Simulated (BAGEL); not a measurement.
# HF/STO-3G (density fitting with qzvpp-jkfit) run of CH3ClZn (SMILES [CH3][Zn][Cl])

What is the vertical ionisation energy of CH3ClZn at HF/STO-3G (density fitting with qzvpp-jkfit)? 

The calculation is run with BAGEL 1.2.2.

2 further runs of the same task are left out: 1 that didn't finish, 1 set aside as unsound or not needed.

### Step 1. The system as given

CH3ClZn: 6 atoms, total charge 0, spin state singlet. As SMILES, `[CH3][Zn][Cl]`. The shape is that of a PBE0-D4/def2-TZVP optimisation.

Bond lengths: C1–Zn2 1.925 Å, Zn2–Cl3 2.108 Å, C1–H4 1.091 Å, C1–H5 1.091 Å, C1–H6 1.091 Å. Angles: C1–Zn2–Cl3 180.0°, Zn2–C1–H4 110.4°, Zn2–C1–H5 110.3°, Zn2–C1–H6 110.4°, H4–C1–H5 108.6°, H4–C1–H6 108.6°, H5–C1–H6 108.6°.

### Step 2. The energy at HF/STO-3G (density fitting with qzvpp-jkfit)

hf.json

```json
{ "bagel": [

{
  "title": "molecule",
  "basis": "sto-3g",
  "df_basis": "qzvpp-jkfit",
  "angstrom": true,
  "geometry": [
    { "atom": "C", "xyz": [   -0.475100,    0.477300,   -0.425100 ] },
    { "atom": "Zn", "xyz": [    0.680100,   -0.692100,    0.575800 ] },
    { "atom": "Cl", "xyz": [    1.945900,   -1.973100,    1.671100 ] },
    { "atom": "H", "xyz": [   -1.363700,   -0.061200,   -0.758700 ] },
    { "atom": "H", "xyz": [    0.045700,    0.865500,   -1.302100 ] },
    { "atom": "H", "xyz": [   -0.790600,    1.319600,    0.192800 ] }
  ]
},
{
  "title": "hf"
},
{
  "title": "print",
  "file": "orbitals.molden",
  "orbitals": true
}

]}
```

On the command line:

```sh
$ BAGEL_NUM_THREADS=1 BAGEL hf.json > hf.out
```

The program printed:

```text
* using 1 threads per process

  ===============================================================
  ===============================================================

  *** Geometry ***

  { "atom" : "C", "xyz" : [     -0.897809,      0.901966,     -0.803323 ] },
  { "atom" : "Zn", "xyz" : [      1.285203,     -1.307879,      1.088104 ] },
  { "atom" : "Cl", "xyz" : [      3.677218,     -3.728619,      3.157921 ] },
  { "atom" : "H", "xyz" : [     -2.577020,     -0.115651,     -1.433735 ] },
  { "atom" : "H", "xyz" : [      0.086360,      1.635558,     -2.460612 ] },
  { "atom" : "H", "xyz" : [     -1.494017,      2.493683,      0.364339 ] },

  Number of auxiliary basis functions:      521

  Since a DF basis is specified, we compute 2- and 3-index integrals:
    o Being stored without compression. Storage requirement is 0.005 GB

  Number of basis functions:       35
  Number of electrons      :       56

    * METHOD: MOLECULE                             0.20

  *** RHF ***

  === Nuclear Repulsion ===
   225.3915372413

      * DIIS with orbital gradients will be used.

  === RHF iteration (sto-3g) ===
      0      -2242.30976304          0.12367831           0.03
      1      -2244.70073849          0.07163579           0.03
      2      -2243.55482142          0.09727539           0.03
      3      -2250.76471061          0.02271652           0.03
      4      -2250.98610076          0.00766374           0.03
      5      -2251.02494961          0.00294853           0.03
      6      -2251.03332087          0.00059919           0.03
      7      -2251.03365359          0.00015553           0.03
      8      -2251.03367816          0.00005368           0.03
      9      -2251.03368068          0.00001624           0.03
     10      -2251.03368095          0.00000690           0.03
     11      -2251.03368100          0.00000242           0.03
     12      -2251.03368100          0.00000104           0.03
     13      -2251.03368100          0.00000056           0.03
     14      -2251.03368100          0.00000026           0.03
     15      -2251.03368100          0.00000019           0.03
     16      -2251.03368100          0.00000016           0.03
     17      -2251.03368100          0.00000013           0.03
     18      -2251.03368100          0.00000004           0.03
     19      -2251.03368100          0.00000001           0.03
     20      -2251.03368100          0.00000001           0.03
    * SCF iteration converged.

    * Permanent dipole moment:
           (    0.656790,    -0.664920,     0.569344) a.u.

    * METHOD: HF                                   0.81

    * METHOD: PRINT                                0.00

  ===============================================================
```

Run time: 1.1 s. Hardware: 1 thread of Arm Neoverse V1, shared host; peak memory 0.082 GiB.

### Step 3. The doublet cation

input.json

```json
{ "bagel": [

{
  "title": "molecule",
  "basis": "sto-3g",
  "df_basis": "qzvpp-jkfit",
  "angstrom": "true",
  "geometry": [
    { "atom": "C", "xyz": [   -0.475100,    0.477300,   -0.425100 ] },
    { "atom": "Zn", "xyz": [    0.680100,   -0.692100,    0.575800 ] },
    { "atom": "Cl", "xyz": [    1.945900,   -1.973100,    1.671100 ] },
    { "atom": "H", "xyz": [   -1.363700,   -0.061200,   -0.758700 ] },
    { "atom": "H", "xyz": [    0.045700,    0.865500,   -1.302100 ] },
    { "atom": "H", "xyz": [   -0.790600,    1.319600,    0.192800 ] }
  ]
},
{ "title": "uhf", "charge": 1, "nopen": 1 },
{ "title": "print", "file": "orbitals.molden", "orbitals": "true" }

]}
```

On the command line:

```sh
$ BAGEL_NUM_THREADS=1 BAGEL input.json > input.out
```

The program printed:

```text
* using 1 threads per process

  ===============================================================
  ===============================================================

  *** Geometry ***

  { "atom" : "C", "xyz" : [     -0.897809,      0.901966,     -0.803323 ] },
  { "atom" : "Zn", "xyz" : [      1.285203,     -1.307879,      1.088104 ] },
  { "atom" : "Cl", "xyz" : [      3.677218,     -3.728619,      3.157921 ] },
  { "atom" : "H", "xyz" : [     -2.577020,     -0.115651,     -1.433735 ] },
  { "atom" : "H", "xyz" : [      0.086360,      1.635558,     -2.460612 ] },
  { "atom" : "H", "xyz" : [     -1.494017,      2.493683,      0.364339 ] },

  Number of auxiliary basis functions:      521

  Since a DF basis is specified, we compute 2- and 3-index integrals:
    o Being stored without compression. Storage requirement is 0.005 GB

  Number of basis functions:       35
  Number of electrons      :       56

    * METHOD: MOLECULE                             0.20

  *** Open-shell HF ***

  === Nuclear Repulsion ===
   225.3915372413

      * DIIS with orbital gradients will be used.

  === UHF iteration (sto-3g) ===
      0      -2238.40669574          0.25371398           0.07
      1      -2243.24866093          0.13345742           0.06
      2      -2207.62847104          0.35396697           0.06
      3      -2250.44376787          0.05332352           0.06
      4      -2250.69573401          0.04760687           0.06
      5      -2250.74072347          0.04447554           0.06
      6      -2250.82576881          0.03816319           0.06
      7      -2250.96984034          0.01819520           0.06
      8      -2250.99145126          0.00503901           0.06
      9      -2251.00724251          0.00312124           0.06
[... 33 lines of this table left out ...]
     43      -2251.02887410          0.00000003           0.06
     44      -2251.02887410          0.00000002           0.07
     45      -2251.02887410          0.00000001           0.06
     46      -2251.02887410          0.00000001           0.06
    * SCF iteration converged.

    * S^2 (UHF) is 0.9481

    * Permanent dipole moment:
           (    0.978120,    -0.990037,     0.846618) a.u.

    * METHOD: UHF                                  3.10

    * METHOD: PRINT                                0.00

  ===============================================================
```

Wall time 3.6 s (1 thread of Arm Neoverse V1, shared host); peak memory 0.082 GiB.

### Step 4. Results

Level: HF/STO-3G (density fitting with qzvpp-jkfit).

| quantity | value |
| --- | --- |
| singlet CH3ClZn: total energy | -2251.03368 Eh |
| singlet CH3ClZn: dipole moment | 2.78 D |
| singlet CH3ClZn: HOMO energy | -4.92 eV |
| singlet CH3ClZn: LUMO energy | 5.19 eV |
| singlet CH3ClZn: HOMO–LUMO gap | 10.11 eV |
| doublet cation: total energy | -2251.02887 Eh |
| doublet cation: ⟨S²⟩ | 0.948 |
| vertical ionisation energy (to the doublet cation), in doubt | 0.131 eV |

The vertical ionisation energy comes to 0.13 eV (12.6 kJ/mol). −ε(HOMO) before ionisation, 4.92 eV, is 4.79 eV above this ionisation energy. This value lies far from the orbital energy or is too small for a neutral ground state: the hole may sit in another orbital, or the first species is not in its lowest state. In a minimal basis such a difference can be off by several eV, whatever the method. ⟨S²⟩ (doublet cation) is 0.95 where a pure doublet has 0.75: the reference is spin-contaminated.
